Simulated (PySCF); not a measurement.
# CdCl2 with other numerical set-ups

Which parts of the numerical set-up matter for CdCl2? Each run edits the base script.

Method: method and basis as typed in the scripts; program: PySCF 2.14.0.

**1. Starting geometry**

CdCl2: 3 atoms, charge 0, spin multiplicity 1.

Bond lengths: Cd1–Cl2 2.265 Å, Cd1–Cl3 2.265 Å. Angles: Cl2–Cd1–Cl3 180.0°.

**2. The run that the others are compared with**

File input.py:

```python
from pyscf import gto, scf, mp

mol = gto.M(
    atom='Cd 0 0 0; Cl 2.265 0 0; Cl -2.265 0 0',
    basis='sto-3g',
    charge=0,
    spin=0,
    symmetry=True,
    verbose=4,
)
mf = scf.RHF(mol)
mf.kernel()
mp.MP2(mf, frozen=24).kernel()
mf.dip_moment()
print('orbital energies (hartree):', mf.mo_energy[..., max(0, mol.nelec[1]-3):mol.nelec[0]+3].round(4))
```

Command:

```console
$ OMP_NUM_THREADS=1 python input.py
```

The log of this run is left out.

It gives: E(SCF) = -6320.958649 Eh, 8 cycles, E(MP2) − E(SCF) = -0.02376 Eh, μ = 0.00 D (of the SCF density).

No relativity is included for the heavy element.

**3. Spin-free X2C on**

Variant 1 changes spin-free X2C: off → on.

input.py: that of step 2 with these lines changed.

```diff
@@ -11,2 +11,3 @@
 mf = scf.RHF(mol)
+mf = mf.sfx2c1e()
 mf.kernel()
```

Command:

```console
$ OMP_NUM_THREADS=1 python input.py
```

What it wrote, shortened:

```text
[lines on the frontier levels of each cycle are left out]
PySCF version 2.14.0

[INPUT] verbose = 4
[INPUT] num. atoms = 3
[INPUT] num. electrons = 82
[INPUT] charge = 0
[INPUT] spin (= nelec alpha-beta = 2S) = 0
[INPUT] symmetry True subgroup None
[INPUT] Mole.unit = angstrom
[INPUT] Symbol           X                Y                Z      unit          X                Y                Z       unit  Magmom
[INPUT]  1 Cd     0.000000000000   0.000000000000   0.000000000000 AA    0.000000000000   0.000000000000   0.000000000000 Bohr   0.0
[INPUT]  2 Cl     2.265000000000   0.000000000000   0.000000000000 AA    4.280229672140   0.000000000000   0.000000000000 Bohr   0.0
[INPUT]  3 Cl    -2.265000000000   0.000000000000   0.000000000000 AA   -4.280229672140   0.000000000000   0.000000000000 Bohr   0.0

nuclear repulsion = 415.047821280079
point group symmetry = Dooh
symmetry origin: [3.24943324e-17 0.00000000e+00 0.00000000e+00]
symmetry axis x: [0. 1. 0.]
symmetry axis y: [0. 0. 1.]
symmetry axis z: [1. 0. 0.]
num. orbitals of irrep A1g = 12
num. orbitals of irrep E1gx = 4
num. orbitals of irrep E1gy = 4
num. orbitals of irrep A1u = 9
num. orbitals of irrep E1uy = 6
num. orbitals of irrep E1ux = 6
num. orbitals of irrep E2gx = 2
num. orbitals of irrep E2gy = 2
number of shells = 21
number of NR pGTOs = 135
number of NR cGTOs = 45
basis = sto-3g
ecp = {}

******** <class 'pyscf.x2c.sfx2c1e.sfX2C1eSymAdaptedRHF'> ********
method = sfX2C1eSymAdaptedRHF
initial guess = minao
damping factor = 0
level_shift factor = 0
DIIS = <class 'pyscf.scf.diis.CDIIS'>
diis_start_cycle = 1
diis_space = 8
diis_damp = 0
SCF conv_tol = 1e-09
SCF conv_tol_grad = None
SCF max_cycles = 50
direct_scf = True
direct_scf_tol = 1e-13

******** <class 'pyscf.x2c.sfx2c1e.SpinFreeX2CHelper'> ********
approx = 1e
xuncontract = 1
Freeze 0 electrons in irreps []
    82 free electrons in irreps A1g E1gx E1gy A1u E1uy E1ux E2gx E2gy
Set gradient conv threshold to 3.16228e-05
Initial guess from minao.
init E= -6397.81384937769
cycle= 1 E= -6411.91224888625  delta_E= -14.1  |g|= 0.221  |ddm|= 2.28
cycle= 2 E= -6411.93502162407  delta_E= -0.0228  |g|= 0.0411  |ddm|= 0.457
cycle= 3 E= -6411.93649271039  delta_E= -0.00147  |g|= 0.0136  |ddm|= 0.124
cycle= 4 E= -6411.93667117928  delta_E= -0.000178  |g|= 0.00222  |ddm|= 0.0535
cycle= 5 E= -6411.93667687044  delta_E= -5.69e-06  |g|= 0.000349  |ddm|= 0.0101
cycle= 6 E= -6411.93667702782  delta_E= -1.57e-07  |g|= 4.23e-05  |ddm|= 0.0018
cycle= 7 E= -6411.93667702995  delta_E= -2.13e-09  |g|= 7.57e-06  |ddm|= 0.000173
cycle= 8 E= -6411.93667703001  delta_E= -5.64e-11  |g|= 4.3e-07  |ddm|= 3.1e-05
Extra cycle  E= -6411.93667703001  delta_E= -3.64e-12  |g|= 1.09e-07  |ddm|= 8.69e-07
converged SCF energy = -6411.93667703001

******** <class 'pyscf.mp.mp2.RMP2'> ********
nocc = 17, nmo = 21
frozen orbitals 24
E(RMP2) = -6411.96159896762  E_corr = -0.024921937604222
E(SCS-RMP2) = -6411.96283831064  E_corr = -0.0261612806290905
E_corr(same-spin) = -0.00432120518766451
E_corr(oppo-spin) = -0.0206007324165575
Dipole moment(X, Y, Z, Debye): -0.00000,  0.00000,  0.00000
orbital energies (hartree): [-0.3754 -0.3535 -0.3535  0.2139  0.266   0.266 ]
```

Run time: 1.8 s. Hardware: 1 thread of Arm Neoverse N1, shared host.

Result: E(SCF) = -6411.936677 Eh, 8 cycles, E(MP2) − E(SCF) = -0.02492 Eh, μ = 0.00 D (of the SCF density).

**4. Cartesian functions on**

Variant 2 changes Cartesian functions: off → on.

input.py: that of step 2 with these lines changed.

```diff
@@ -8,2 +8,3 @@
     symmetry=True,
+    cart=True,
     verbose=4,
```

Command:

```console
$ OMP_NUM_THREADS=1 python input.py
```

What it wrote, shortened:

```text
[lines on the frontier levels of each cycle are left out]
WARN: This version does not support symmetry Dooh for cartesian GTO basis. Its subgroup D2h is used
[... 10 set-up lines left out, the same as in an earlier log ...]
[INPUT] Cartesian GTO integrals (6d 10f)
[... 6 set-up lines left out, the same as in an earlier log ...]
point group symmetry = Dooh, use subgroup D2h
[... 4 set-up lines left out, the same as in an earlier log ...]
num. orbitals of irrep Ag = 16
num. orbitals of irrep B1g = 2
num. orbitals of irrep B2g = 4
num. orbitals of irrep B3g = 4
num. orbitals of irrep B1u = 9
num. orbitals of irrep B2u = 6
num. orbitals of irrep B3u = 6
[... 1 set-up line left out, the same as in an earlier log ...]
number of NR pGTOs = 141
number of NR cGTOs = 47
[... 3 set-up lines left out, the same as in an earlier log ...]
******** <class 'pyscf.scf.hf_symm.SymAdaptedRHF'> ********
method = SymAdaptedRHF
[... 13 set-up lines left out, the same as in an earlier log ...]
    82 free electrons in irreps Ag B1g B2g B3g B1u B2u B3u
[... 2 set-up lines left out, the same as in an earlier log ...]
init E= -6308.26635456029
cycle= 1 E= -6324.21083484548  delta_E= -15.9  |g|= 0.498  |ddm|=   22
cycle= 2 E= -6324.23701304076  delta_E= -0.0262  |g|= 0.0405  |ddm|= 0.705
cycle= 3 E= -6324.238149095  delta_E= -0.00114  |g|= 0.0151  |ddm|= 0.0936
cycle= 4 E= -6324.23833750694  delta_E= -0.000188  |g|= 0.00345  |ddm|= 0.0499
cycle= 5 E= -6324.23834879556  delta_E= -1.13e-05  |g|= 0.000484  |ddm|= 0.0147
cycle= 6 E= -6324.23834907482  delta_E= -2.79e-07  |g|= 5.41e-05  |ddm|= 0.00251
cycle= 7 E= -6324.23834907819  delta_E= -3.37e-09  |g|= 1.05e-05  |ddm|= 0.000221
cycle= 8 E= -6324.23834907832  delta_E= -1.31e-10  |g|= 8.86e-07  |ddm|= 4.42e-05
Extra cycle  E= -6324.23834907832  delta_E= -1.82e-12  |g|= 2.48e-07  |ddm|= 1.85e-06
converged SCF energy = -6324.23834907832

******** <class 'pyscf.mp.mp2.RMP2'> ********
nocc = 17, nmo = 23
frozen orbitals 24
E(RMP2) = -6324.26758011387  E_corr = -0.0292310355498452
E(SCS-RMP2) = -6324.26846044128  E_corr = -0.0301113629537658
E_corr(same-spin) = -0.00572986119928669
E_corr(oppo-spin) = -0.0235011743505585
Dipole moment(X, Y, Z, Debye):  0.00000,  0.00000, -0.00000
orbital energies (hartree): [-0.3704 -0.3481 -0.3481  0.2301  0.2731  0.2731]
```

Run time: 1.7 s. Hardware: 1 thread of Arm Neoverse N1, shared host.

Result: E(SCF) = -6324.238349 Eh (-89.2452 eV from the base), 8 cycles, E(MP2) − E(SCF) = -0.02923 Eh, μ = 0.00 D (of the SCF density).

**5. Comparison**

| run | E(SCF) (hartree) | from base (eV) | cycles | gap (eV) | SCF dipole (D) | functions | after the SCF |
| --- | --- | --- | --- | --- | --- | --- | --- |
| base | -6320.958649 | 0 | 8 | 15.76 | 0.00 | 45 | MP2 correlation -0.647 eV, core frozen |
| spin-free X2C on | -6411.936677 | -2475.6382 | 8 | 15.44 | 0.00 | 45 | MP2 correlation -0.678 eV, core frozen |
| Cartesian functions on | -6324.238349 | -89.2452 | 8 | 15.73 | 0.00 | 47 | MP2 correlation -0.795 eV, core frozen |

Wall time on 1 thread of Arm Neoverse N1, shared host, start-up included: base 1.9 s; spin-free X2C on 1.8 s; Cartesian functions on 1.7 s.

In words: The largest comparable shift of the SCF energy, -2475.638 eV, comes with the run “spin-free X2C on”. Scalar relativity lowers the total energy by 2475.64 eV, nearly all of it in the inner shells; a basis contracted without relativity catches only part of it.
